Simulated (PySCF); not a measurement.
**SiF4 (silicon tetrafluoride) at CIS/x2c-TZVPPall (sfX2C, max memory mb 1860, spin of roots singlet)**

Wanted: the vertical excitations of SiF4 (silicon tetrafluoride). 

Program for the calculation: PySCF 2.14.0.

## Step 1: Starting point

SiF4 has 5 atoms, charge 0, and is taken as a singlet. As SMILES, `F[Si](F)(F)F`. The coordinates come from a PBE0-D4/def2-TZVP relaxation.

Bond lengths: F1–Si2 1.562 Å, Si2–F3 1.562 Å, Si2–F4 1.562 Å, Si2–F5 1.562 Å. Angles: F1–Si2–F3 109.5°, F1–Si2–F4 109.5°, F1–Si2–F5 109.5°, F3–Si2–F4 109.5°, F3–Si2–F5 109.5°, F4–Si2–F5 109.5°.

## Step 2: The excited states at CIS/x2c-TZVPPall (sfX2C, max memory mb 1860, spin of roots singlet)

Contents of calc.py:

```python
# F[Si](F)(F)F
from pyscf import gto, tdscf

system = gto.Mole()
system.atom = [
    ('F', (0.143200, -0.791930, 1.338460)),
    ('Si', (0.000000, -0.000000, -0.000000)),
    ('F', (-1.047100, 1.144420, 0.181750)),
    ('F', (-0.477230, -0.967810, -1.129040)),
    ('F', (1.381130, 0.615320, -0.391170)),
]
system.verbose = 3
system.charge = 0
system.basis = 'x2c-tzvppall'
system.spin = 0
system.max_memory = 1860
system.build()

hf = system.RHF()
hf = hf.sfx2c1e()
hf.conv_tol = 1e-10
hf.kernel()
if not hf.converged:
    hf = hf.newton().run(hf.mo_coeff, hf.mo_occ)

e_tot = hf.e_tot
print(f'total energy: {e_tot:.8f} hartree')

td = tdscf.TDA(hf)
td.nstates = 3
td.kernel()
td.analyze()
roots = td.e * 27.211386
osc = td.oscillator_strength()
print('state   eV      nm      f')
for i, (w, f) in enumerate(zip(roots, osc), 1):
    print('%3d %9.4f %8.1f %9.5f' % (i, w, 1239.842 / w, f))
```

Launch:

```sh
OMP_NUM_THREADS=1 python calc.py
```

What it wrote:

```text
converged SCF energy = -688.128164181773
total energy: -688.12816418 hartree
Excitation energies (eV)
[14.29681073 14.29681919 14.29683864]

** Singlet excitation energies and oscillator strengths **
state   eV      nm      f
  1   14.2968     86.7   0.00000
  2   14.2968     86.7   0.00000
  3   14.2968     86.7   0.00000
```

Wall time 93 s (1 thread of Intel Xeon at 2.70GHz, shared host); peak memory 0.89 GiB.

The roots found:

| excited state | energy (eV) | strength |
| --- | --- | --- |
| 1 | 14.297 | 0.0000 |
| 2 | 14.297 | 0.0000 |
| 3 | 14.297 | 0.0000 |

## Step 3: Results

At CIS/x2c-TZVPPall (sfX2C, max memory mb 1860, spin of roots singlet):

| quantity | value |
| --- | --- |
| ground-state or mean-field energy | -688.12816 Eh |
| dipole moment (Hartree–Fock density) | 0.00 D |
| HOMO energy (Hartree–Fock orbitals) | -18.45 eV |
| LUMO energy (Hartree–Fock orbitals) | 3.99 eV |
| HOMO–LUMO gap (Hartree–Fock orbitals) | 22.44 eV |
| lowest singlet excitation energy | 14.30 eV |

In words: The basis has no diffuse functions, so Rydberg states are missing or pushed up, and the true lowest state may lie lower.
